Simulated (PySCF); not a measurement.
**BGeH₅O₂S: NMR shifts at several levels of theory**

How much do the NMR shifts of BGeH₅O₂S (`O[B](O)[GeH2][SH]`) depend on the level of theory, and what does each level cost?

Programs: PySCF 2.14.0, with density-fitted response routines of our own. Each step states its level of theory. These are calculated values for one molecule in the gas phase, unless marked as measured. Atoms are numbered from 0 throughout.

### 1 Starting geometry

10 atoms, charge 0, multiplicity 1; geometry from: PBE0-D3(BJ)/def2-SVP.

Bonds of the start (Å): O0–B1 1.36, B1–O2 1.36, B1–Ge3 2.07, Ge3–S4 2.25, O0–H5 0.96, O2–H6 0.97, Ge3–H7 1.55, Ge3–H8 1.54, S4–H9 1.35.

### 2 Nuclear shieldings: HF/pcSseg-2

The job: settings as JSON, then the geometry in Å.

```
{"job": {"kind": "nmr", "xc": "HF", "basis": "pcSseg-2", "pop": false}, "charge": 0, "multiplicity": 1}
O     -0.486520    -1.387994     0.786711
B     -0.785777    -0.265609     0.080125
O     -1.945454    -0.055952    -0.590654
Ge     0.695337     1.181268    -0.003550
S      2.519663     0.167179    -0.838020
H     -1.159657    -2.079175     0.779044
H     -2.586635    -0.776224    -0.545503
H      1.034148     1.801564     1.370524
H      0.411946     2.324663    -0.992927
H      2.354543    -0.931187    -0.068332
```

Level: GIAO HF/pcSseg-2 NMR shielding, non-relativistic, gas phase.

On the command line:

```console
OMP_NUM_THREADS=1 python probes_run.py task.json out
```

The driver reads the jobs from task.json and runs them one after another.

The program printed:

```text
final grid: 85272 points
cycle   1  E = -2650.3285428704  dE = -2.352e-01  |g| = 8.865e-01  |ddm| = 2.183e+00
cycle   2  E = -2650.4241302289  dE = -9.559e-02  |g| = 5.733e-01  |ddm| = 6.409e-01
cycle   3  E = -2650.4572729916  dE = -3.314e-02  |g| = 7.835e-02  |ddm| = 2.050e-01
cycle   4  E = -2650.4588164137  dE = -1.543e-03  |g| = 2.844e-02  |ddm| = 7.849e-02
cycle   5  E = -2650.4590216973  dE = -2.053e-04  |g| = 8.091e-03  |ddm| = 2.799e-02
cycle   6  E = -2650.4590468025  dE = -2.511e-05  |g| = 2.007e-03  |ddm| = 1.096e-02
cycle   7  E = -2650.4590490123  dE = -2.210e-06  |g| = 6.140e-04  |ddm| = 3.685e-03
cycle   8  E = -2650.4590492316  dE = -2.193e-07  |g| = 1.755e-04  |ddm| = 1.255e-03
cycle   9  E = -2650.4590492519  dE = -2.028e-08  |g| = 3.643e-05  |ddm| = 4.150e-04
cycle  10  E = -2650.4590492531  dE = -1.170e-09  |g| = 9.400e-06  |ddm| = 9.910e-05
cycle  11  E = -2650.4590492531  dE = -5.366e-11  |g| = 3.624e-06  |ddm| = 2.210e-05
converged SCF energy = -2650.4590492531

GIAO shielding tensors (ppm)
atom      isotropic    diamagn.    paramagn.     s11        s22        s33       span
  0 O      218.684     386.694    -168.010    118.524    262.054    275.473    156.949
  1 B       80.356     191.643    -111.288     62.027     80.071     98.968     36.941
  2 O      216.438     384.019    -167.581    116.729    261.330    271.254    154.526
  3 Ge    1663.767    2754.515   -1090.748   1600.658   1645.741   1744.902    144.244
  4 S      807.980    1055.452    -247.472    677.737    731.196   1015.008    337.271
  5 H       28.279      31.478      -3.199     21.780     22.949     40.107     18.328
  6 H       28.237      30.812      -2.575     21.704     23.107     39.900     18.196
  7 H       27.492      28.985      -1.493     20.976     22.742     38.758     17.782
  8 H       27.704      29.141      -1.437     21.602     22.728     38.782     17.180
  9 H       31.686      31.221       0.465     22.456     28.994     43.607     21.150
```

Wall time 26 s (1 thread of Arm Neoverse V1, shared host); peak memory 1.1 GiB.

Shifts follow as δ = σ(reference) − σ, with reference shieldings (ppm) from runs at the same level and on the same kind of geometry: 1H TMS 31.68, 17O H2O 326.3, 11B BF3·OEt2 114.5, 33S CS2 522, 73Ge GeMe4 1493. The references are single molecules in the gas phase, so shifts against H2O, NH3, PH3, H3PO4 or CFCl3 are not on the usual liquid scales and can be off by tens of ppm. Atoms listed in one row are averaged.

```tsv
atoms	environment	σ (ppm)	δ (ppm)
H7, H8	hydrogen on a germanium bonded to B, S	27.60	4.08
H5, H6	hydrogen on an oxygen bonded to B	28.26	3.42
H9	hydrogen on a sulfur bonded to Ge	31.69	0.00
O0, O2	oxygen bonded to B, H	217.6	108.8
B1	boron bonded to Ge, 2 O	80.4	34.2
Ge3	germanium bonded to B, S, 2 H	1664	-171
S4	sulfur bonded to Ge, H	808	-286
```

### 3 NMR shieldings: LDA/pcSseg-2

Same as in step 2 but for these lines:

```diff
@@ -1,2 +1,2 @@
-{"job": {"kind": "nmr", "xc": "HF", "basis": "pcSseg-2", "pop": false}, "charge": 0, "multiplicity": 1}
+{"job": {"kind": "nmr", "xc": "LDA", "basis": "pcSseg-2", "pop": false}, "charge": 0, "multiplicity": 1}
 O     -0.486520    -1.387994     0.786711
```

Level: GIAO LDA/pcSseg-2 NMR shielding, non-relativistic, gas phase.

The program printed:

```text
coarse grid: 41632 points
cycle   1  E = -2647.6376962094  dE = -1.341e-01  |g| = 1.704e+00  |ddm| = 2.328e+00
cycle   2  E = -2646.9083850974  dE =  7.293e-01  |g| = 2.762e+00  |ddm| = 1.797e+00
cycle   3  E = -2647.8768483355  dE = -9.685e-01  |g| = 3.983e-01  |ddm| = 1.394e+00
cycle   4  E = -2647.9040142860  dE = -2.717e-02  |g| = 1.473e-01  |ddm| = 2.298e-01
cycle   5  E = -2647.9061358550  dE = -2.122e-03  |g| = 2.513e-02  |ddm| = 5.954e-02
cycle   6  E = -2647.9062393119  dE = -1.035e-04  |g| = 1.083e-02  |ddm| = 3.026e-02
cycle   7  E = -2647.9062659534  dE = -2.664e-05  |g| = 4.389e-03  |ddm| = 1.131e-02
cycle   8  E = -2647.9062694936  dE = -3.540e-06  |g| = 1.498e-03  |ddm| = 3.124e-03
final grid: 85272 points
cycle   9  E = -2647.9062327418  dE =  1.604e-06  |g| = 3.341e-03  |ddm| = 3.492e-03
cycle  10  E = -2647.9062231732  dE =  9.569e-06  |g| = 8.017e-03  |ddm| = 6.037e-03
cycle  11  E = -2647.9062348268  dE = -1.165e-05  |g| = 5.930e-04  |ddm| = 3.811e-03
cycle  12  E = -2647.9062349184  dE = -9.156e-08  |g| = 1.110e-04  |ddm| = 5.978e-04
cycle  13  E = -2647.9062349199  dE = -1.472e-09  |g| = 8.418e-06  |ddm| = 5.735e-05
cycle  14  E = -2647.9062349199  dE = -2.092e-11  |g| = 3.946e-06  |ddm| = 1.197e-05
converged SCF energy = -2647.9062349199

GIAO shielding tensors (ppm)
atom      isotropic    diamagn.    paramagn.     s11        s22        s33       span
  0 O      177.388     385.184    -207.796     70.453    223.327    238.383    167.931
  1 B       59.207     195.510    -136.303     44.060     51.807     81.753     37.693
  2 O      175.926     382.616    -206.690     71.001    227.061    229.715    158.714
  3 Ge    1436.851    2756.628   -1319.777   1315.635   1412.786   1582.132    266.497
  4 S      745.685    1055.934    -310.249    644.959    672.969    919.126    274.167
  5 H       27.159      31.633      -4.474     21.960     22.710     36.808     14.849
  6 H       27.036      31.036      -4.000     21.982     22.449     36.677     14.695
  7 H       25.613      27.396      -1.782     18.894     20.972     36.973     18.079
  8 H       26.024      27.644      -1.620     20.016     21.245     36.812     16.797
  9 H       30.665      30.157       0.508     21.645     28.722     41.628     19.982
```

Wall time 43 s (1 thread of Arm Neoverse V1, shared host); peak memory 0.93 GiB.

In short: δ O0 157.7, B1 31.8, Ge3 -209, S4 -262, H7 4.95, H5 3.67 ppm (means over like atoms).

### 4 Shielding tensors: PBE/pcSseg-2

Same as in step 3 but for these lines:

```diff
@@ -1,2 +1,2 @@
-{"job": {"kind": "nmr", "xc": "LDA", "basis": "pcSseg-2", "pop": false}, "charge": 0, "multiplicity": 1}
+{"job": {"kind": "nmr", "xc": "PBE", "basis": "pcSseg-2", "pop": false}, "charge": 0, "multiplicity": 1}
 O     -0.486520    -1.387994     0.786711
```

Level: GIAO PBE/pcSseg-2 NMR shielding, non-relativistic, gas phase.

The program printed:

```text
coarse grid: 41632 points
cycle   1  E = -2652.8228834122  dE = -1.195e-01  |g| = 1.632e+00  |ddm| = 2.278e+00
cycle   2  E = -2652.1189056420  dE =  7.040e-01  |g| = 2.656e+00  |ddm| = 1.792e+00
cycle   3  E = -2653.0617304326  dE = -9.428e-01  |g| = 3.562e-01  |ddm| = 1.378e+00
cycle   4  E = -2653.0834318026  dE = -2.170e-02  |g| = 1.415e-01  |ddm| = 2.068e-01
cycle   5  E = -2653.0853430010  dE = -1.911e-03  |g| = 2.328e-02  |ddm| = 5.485e-02
cycle   6  E = -2653.0854307962  dE = -8.780e-05  |g| = 1.052e-02  |ddm| = 2.791e-02
cycle   7  E = -2653.0854547991  dE = -2.400e-05  |g| = 4.248e-03  |ddm| = 1.022e-02
cycle   8  E = -2653.0854580358  dE = -3.237e-06  |g| = 1.398e-03  |ddm| = 2.971e-03
final grid: 85272 points
cycle   9  E = -2653.0854278341  dE =  1.267e-06  |g| = 2.978e-03  |ddm| = 3.525e-03
cycle  10  E = -2653.0854207463  dE =  7.088e-06  |g| = 6.869e-03  |ddm| = 5.686e-03
cycle  11  E = -2653.0854295605  dE = -8.814e-06  |g| = 5.428e-04  |ddm| = 3.506e-03
cycle  12  E = -2653.0854296376  dE = -7.709e-08  |g| = 1.021e-04  |ddm| = 5.501e-04
cycle  13  E = -2653.0854296389  dE = -1.330e-09  |g| = 7.661e-06  |ddm| = 5.534e-05
cycle  14  E = -2653.0854296389  dE = -1.501e-11  |g| = 3.090e-06  |ddm| = 1.107e-05
converged SCF energy = -2653.0854296389

GIAO shielding tensors (ppm)
atom      isotropic    diamagn.    paramagn.     s11        s22        s33       span
  0 O      180.104     385.302    -205.198     77.174    224.767    238.369    161.195
  1 B       62.364     194.745    -132.381     49.439     54.350     83.303     33.864
  2 O      178.554     382.852    -204.298     77.380    227.016    231.266    153.886
  3 Ge    1468.809    2756.461   -1287.652   1358.515   1448.554   1599.359    240.843
  4 S      744.797    1056.016    -311.219    643.498    670.439    920.455    276.957
  5 H       27.788      32.020      -4.232     22.661     23.425     37.279     14.618
  6 H       27.662      31.426      -3.765     22.672     23.172     37.141     14.469
  7 H       26.289      28.215      -1.927     19.666     21.677     37.522     17.856
  8 H       26.712      28.489      -1.776     20.784     21.939     37.414     16.631
  9 H       31.302      30.793       0.508     22.387     29.382     42.135     19.748
```

Wall time 49 s (1 thread of Arm Neoverse V1, shared host); peak memory 0.94 GiB.

In short: δ O0 148.6, B1 30.3, Ge3 -199, S4 -247, H7 4.68, H5 3.45 ppm (means over like atoms).

### 5 Nuclear shieldings: BLYP/pcSseg-2

Same as in step 4 but for these lines:

```diff
@@ -1,2 +1,2 @@
-{"job": {"kind": "nmr", "xc": "PBE", "basis": "pcSseg-2", "pop": false}, "charge": 0, "multiplicity": 1}
+{"job": {"kind": "nmr", "xc": "BLYP", "basis": "pcSseg-2", "pop": false}, "charge": 0, "multiplicity": 1}
 O     -0.486520    -1.387994     0.786711
```

Level: GIAO BLYP/pcSseg-2 NMR shielding, non-relativistic, gas phase.

The program printed:

```text
coarse grid: 41632 points
cycle   1  E = -2653.5003655028  dE = -8.861e-02  |g| = 1.703e+00  |ddm| = 2.268e+00
cycle   2  E = -2652.6359987489  dE =  8.644e-01  |g| = 2.862e+00  |ddm| = 1.959e+00
cycle   3  E = -2653.7663994709  dE = -1.130e+00  |g| = 3.885e-01  |ddm| = 1.536e+00
cycle   4  E = -2653.7918211736  dE = -2.542e-02  |g| = 1.534e-01  |ddm| = 2.155e-01
cycle   5  E = -2653.7938103938  dE = -1.989e-03  |g| = 2.765e-02  |ddm| = 5.774e-02
cycle   6  E = -2653.7939426202  dE = -1.322e-04  |g| = 1.194e-02  |ddm| = 3.399e-02
cycle   7  E = -2653.7939747094  dE = -3.209e-05  |g| = 4.746e-03  |ddm| = 1.183e-02
cycle   8  E = -2653.7939786430  dE = -3.934e-06  |g| = 1.629e-03  |ddm| = 3.373e-03
final grid: 85272 points
cycle   9  E = -2653.7939579820  dE =  1.818e-06  |g| = 3.516e-03  |ddm| = 4.235e-03
cycle  10  E = -2653.7939478394  dE =  1.014e-05  |g| = 8.190e-03  |ddm| = 6.985e-03
cycle  11  E = -2653.7939604120  dE = -1.257e-05  |g| = 6.513e-04  |ddm| = 4.297e-03
cycle  12  E = -2653.7939605242  dE = -1.122e-07  |g| = 1.270e-04  |ddm| = 6.677e-04
cycle  13  E = -2653.7939605263  dE = -2.116e-09  |g| = 9.739e-06  |ddm| = 7.019e-05
cycle  14  E = -2653.7939605264  dE = -2.456e-11  |g| = 3.031e-06  |ddm| = 1.341e-05
converged SCF energy = -2653.7939605264

GIAO shielding tensors (ppm)
atom      isotropic    diamagn.    paramagn.     s11        s22        s33       span
  0 O      180.096     384.927    -204.831     80.511    221.298    238.480    157.969
  1 B       59.902     194.419    -134.517     45.958     52.681     81.067     35.109
  2 O      178.576     382.531    -203.955     80.569    221.832    233.328    152.760
  3 Ge    1433.179    2755.446   -1322.268   1322.847   1410.217   1566.472    243.625
  4 S      715.548    1056.254    -340.706    611.056    639.897    895.691    284.635
  5 H       28.076      32.463      -4.387     22.982     23.783     37.462     14.480
  6 H       27.938      31.862      -3.924     22.979     23.516     37.319     14.340
  7 H       26.511      28.185      -1.674     19.943     21.961     37.629     17.686
  8 H       26.965      28.482      -1.517     21.116     22.227     37.551     16.435
  9 H       31.600      31.156       0.444     22.905     29.885     42.010     19.105
```

Run time: 49 s. Hardware: 1 thread of Arm Neoverse V1, shared host; peak memory 0.94 GiB.

This run: δ O0 145.8, B1 31.2, Ge3 -196, S4 -228, H7 4.64, H5 3.37 ppm (means over like atoms).

### 6 Shielding tensors: BP86/pcSseg-2

Same as in step 5 but for these lines:

```diff
@@ -1,2 +1,2 @@
-{"job": {"kind": "nmr", "xc": "BLYP", "basis": "pcSseg-2", "pop": false}, "charge": 0, "multiplicity": 1}
+{"job": {"kind": "nmr", "xc": "BP86", "basis": "pcSseg-2", "pop": false}, "charge": 0, "multiplicity": 1}
 O     -0.486520    -1.387994     0.786711
```

Level: GIAO BP86/pcSseg-2 NMR shielding, non-relativistic, gas phase.

The program printed:

```text
coarse grid: 41632 points
cycle   1  E = -2653.8220348958  dE = -1.129e-01  |g| = 1.634e+00  |ddm| = 2.270e+00
cycle   2  E = -2653.1310369694  dE =  6.910e-01  |g| = 2.653e+00  |ddm| = 1.735e+00
cycle   3  E = -2654.0641547545  dE = -9.331e-01  |g| = 3.432e-01  |ddm| = 1.325e+00
cycle   4  E = -2654.0846530069  dE = -2.050e-02  |g| = 1.377e-01  |ddm| = 2.084e-01
cycle   5  E = -2654.0865371666  dE = -1.884e-03  |g| = 2.177e-02  |ddm| = 5.386e-02
cycle   6  E = -2654.0866133462  dE = -7.618e-05  |g| = 9.878e-03  |ddm| = 2.571e-02
cycle   7  E = -2654.0866335983  dE = -2.025e-05  |g| = 4.031e-03  |ddm| = 9.263e-03
cycle   8  E = -2654.0866365002  dE = -2.902e-06  |g| = 1.333e-03  |ddm| = 2.761e-03
final grid: 85272 points
cycle   9  E = -2654.0866092906  dE =  1.190e-06  |g| = 2.841e-03  |ddm| = 3.373e-03
cycle  10  E = -2654.0866030369  dE =  6.254e-06  |g| = 6.541e-03  |ddm| = 5.181e-03
cycle  11  E = -2654.0866109099  dE = -7.873e-06  |g| = 5.035e-04  |ddm| = 3.220e-03
cycle  12  E = -2654.0866109755  dE = -6.558e-08  |g| = 9.540e-05  |ddm| = 4.962e-04
cycle  13  E = -2654.0866109766  dE = -1.141e-09  |g| = 7.203e-06  |ddm| = 5.012e-05
cycle  14  E = -2654.0866109766  dE = -7.276e-12  |g| = 3.464e-06  |ddm| = 1.048e-05
converged SCF energy = -2654.0866109766

GIAO shielding tensors (ppm)
atom      isotropic    diamagn.    paramagn.     s11        s22        s33       span
  0 O      180.837     384.729    -203.892     78.791    225.128    238.593    159.802
  1 B       63.085     195.363    -132.278     50.446     55.518     83.290     32.844
  2 O      179.309     382.099    -202.790     79.026    227.609    231.292    152.267
  3 Ge    1455.996    2756.539   -1300.543   1345.169   1435.626   1587.194    242.025
  4 S      738.465    1056.162    -317.697    637.187    663.162    915.045    277.858
  5 H       27.868      32.095      -4.227     22.764     23.446     37.395     14.632
  6 H       27.749      31.456      -3.706     22.778     23.205     37.264     14.486
  7 H       26.321      28.155      -1.835     19.719     21.709     37.534     17.815
  8 H       26.743      28.420      -1.677     20.821     21.975     37.432     16.611
  9 H       31.367      30.838       0.529     22.492     29.477     42.131     19.639
```

It took 49 s on 1 thread of Arm Neoverse V1, shared host; peak memory 0.94 GiB.

In short: δ O0 146.0, B1 30.3, Ge3 -197, S4 -244, H7 4.70, H5 3.43 ppm (means over like atoms).

### 7 Shielding tensors: OPBE/pcSseg-2

Same as in step 6 but for these lines:

```diff
@@ -1,2 +1,2 @@
-{"job": {"kind": "nmr", "xc": "BP86", "basis": "pcSseg-2", "pop": false}, "charge": 0, "multiplicity": 1}
+{"job": {"kind": "nmr", "xc": "OPBE", "basis": "pcSseg-2", "pop": false}, "charge": 0, "multiplicity": 1}
 O     -0.486520    -1.387994     0.786711
```

With the program's defaults for keys left out, this is: GIAO OPBE/pcSseg-2 NMR shielding, non-relativistic, gas phase.

The program printed:

```text
coarse grid: 41632 points
cycle   1  E = -2654.0187139762  dE = -1.784e-01  |g| = 1.355e+00  |ddm| = 2.296e+00
cycle   2  E = -2653.5161293044  dE =  5.026e-01  |g| = 2.144e+00  |ddm| = 1.655e+00
cycle   3  E = -2654.2197488739  dE = -7.036e-01  |g| = 2.534e-01  |ddm| = 1.218e+00
cycle   4  E = -2654.2307440663  dE = -1.100e-02  |g| = 1.137e-01  |ddm| = 1.696e-01
cycle   5  E = -2654.2323557483  dE = -1.612e-03  |g| = 1.657e-02  |ddm| = 5.639e-02
cycle   6  E = -2654.2323893730  dE = -3.362e-05  |g| = 9.281e-03  |ddm| = 1.799e-02
cycle   7  E = -2654.2324051308  dE = -1.576e-05  |g| = 3.883e-03  |ddm| = 7.841e-03
cycle   8  E = -2654.2324080234  dE = -2.893e-06  |g| = 1.080e-03  |ddm| = 2.707e-03
final grid: 85272 points
cycle   9  E = -2654.2324206504  dE =  5.018e-07  |g| = 2.148e-03  |ddm| = 3.319e-03
cycle  10  E = -2654.2324174946  dE =  3.156e-06  |g| = 4.660e-03  |ddm| = 3.789e-03
cycle  11  E = -2654.2324215285  dE = -4.034e-06  |g| = 3.584e-04  |ddm| = 2.326e-03
cycle  12  E = -2654.2324215588  dE = -3.024e-08  |g| = 6.389e-05  |ddm| = 3.385e-04
cycle  13  E = -2654.2324215593  dE = -5.175e-10  |g| = 7.727e-06  |ddm| = 4.153e-05
converged SCF energy = -2654.2324215593

GIAO shielding tensors (ppm)
atom      isotropic    diamagn.    paramagn.     s11        s22        s33       span
  0 O      188.928     386.931    -198.003     87.372    234.257    245.154    157.782
  1 B       69.302     194.300    -124.997     58.540     61.335     88.032     29.492
  2 O      187.433     384.886    -197.452     87.505    237.339    237.457    149.952
  3 Ge    1505.393    2758.934   -1253.541   1402.072   1488.470   1625.637    223.565
  4 S      771.298    1056.458    -285.160    675.276    698.257    940.363    265.086
  5 H       27.784      31.349      -3.565     22.657     23.192     37.502     14.845
  6 H       27.664      30.822      -3.158     22.686     22.966     37.340     14.654
  7 H       26.429      28.873      -2.445     19.871     21.786     37.629     17.758
  8 H       26.817      29.152      -2.335     20.868     22.031     37.553     16.685
  9 H       31.239      30.779       0.460     22.185     29.091     42.443     20.258
```

Run time: 46 s. Hardware: 1 thread of Arm Neoverse V1, shared host; peak memory 0.94 GiB.

Key values: δ O0 141.0, B1 28.4, Ge3 -190, S4 -254, H7 4.58, H5 3.48 ppm (means over like atoms).

### 8 Shielding tensors: KT2/pcSseg-2

Same as in step 7 but for these lines:

```diff
@@ -1,2 +1,2 @@
-{"job": {"kind": "nmr", "xc": "OPBE", "basis": "pcSseg-2", "pop": false}, "charge": 0, "multiplicity": 1}
+{"job": {"kind": "nmr", "xc": "KT2", "basis": "pcSseg-2", "pop": false}, "charge": 0, "multiplicity": 1}
 O     -0.486520    -1.387994     0.786711
```

Level: GIAO KT2/pcSseg-2 NMR shielding, non-relativistic, gas phase.

The program printed:

```text
coarse grid: 41632 points
cycle   1  E = -2667.8526024286  dE = -9.547e-02  |g| = 1.249e+00  |ddm| = 2.223e+00
cycle   2  E = -2667.2208732680  dE =  6.317e-01  |g| = 2.161e+00  |ddm| = 1.762e+00
cycle   3  E = -2668.0792897947  dE = -8.584e-01  |g| = 2.003e-01  |ddm| = 1.291e+00
cycle   4  E = -2668.0863136488  dE = -7.024e-03  |g| = 9.515e-02  |ddm| = 1.719e-01
cycle   5  E = -2668.0879231819  dE = -1.610e-03  |g| = 1.794e-02  |ddm| = 7.512e-02
cycle   6  E = -2668.0879831069  dE = -5.993e-05  |g| = 9.496e-03  |ddm| = 1.984e-02
cycle   7  E = -2668.0879991875  dE = -1.608e-05  |g| = 3.545e-03  |ddm| = 6.915e-03
cycle   8  E = -2668.0880017485  dE = -2.561e-06  |g| = 9.541e-04  |ddm| = 2.889e-03
final grid: 85272 points
cycle   9  E = -2668.0879782754  dE =  4.975e-07  |g| = 1.860e-03  |ddm| = 2.978e-03
cycle  10  E = -2668.0879757662  dE =  2.509e-06  |g| = 3.903e-03  |ddm| = 4.618e-03
cycle  11  E = -2668.0879790871  dE = -3.321e-06  |g| = 3.617e-04  |ddm| = 2.797e-03
cycle  12  E = -2668.0879791190  dE = -3.188e-08  |g| = 7.312e-05  |ddm| = 3.353e-04
cycle  13  E = -2668.0879791200  dE = -9.859e-10  |g| = 4.486e-06  |ddm| = 5.505e-05
converged SCF energy = -2668.0879791200

GIAO shielding tensors (ppm)
atom      isotropic    diamagn.    paramagn.     s11        s22        s33       span
  0 O      182.819     383.756    -200.937     84.102    222.572    241.785    157.683
  1 B       70.041     195.765    -125.725     60.789     62.841     86.493     25.704
  2 O      181.640     380.723    -199.083     84.587    222.351    237.982    153.395
  3 Ge    1529.869    2761.503   -1231.634   1420.447   1512.692   1656.469    236.022
  4 S      761.797    1057.772    -295.975    664.116    691.341    929.934    265.818
  5 H       27.914      32.219      -4.305     22.634     23.480     37.628     14.994
  6 H       27.797      31.517      -3.720     22.640     23.213     37.539     14.899
  7 H       26.327      28.200      -1.873     19.725     21.737     37.520     17.795
  8 H       26.739      28.413      -1.675     20.858     21.981     37.377     16.519
  9 H       31.309      30.781       0.527     22.351     29.351     42.224     19.872
```

It took 46 s on 1 thread of Arm Neoverse V1, shared host; peak memory 0.94 GiB.

Key values: δ O0 142.1, B1 28.2, Ge3 -199, S4 -237, H7 4.64, H5 3.32 ppm (means over like atoms).

[end of part 1 of 2]
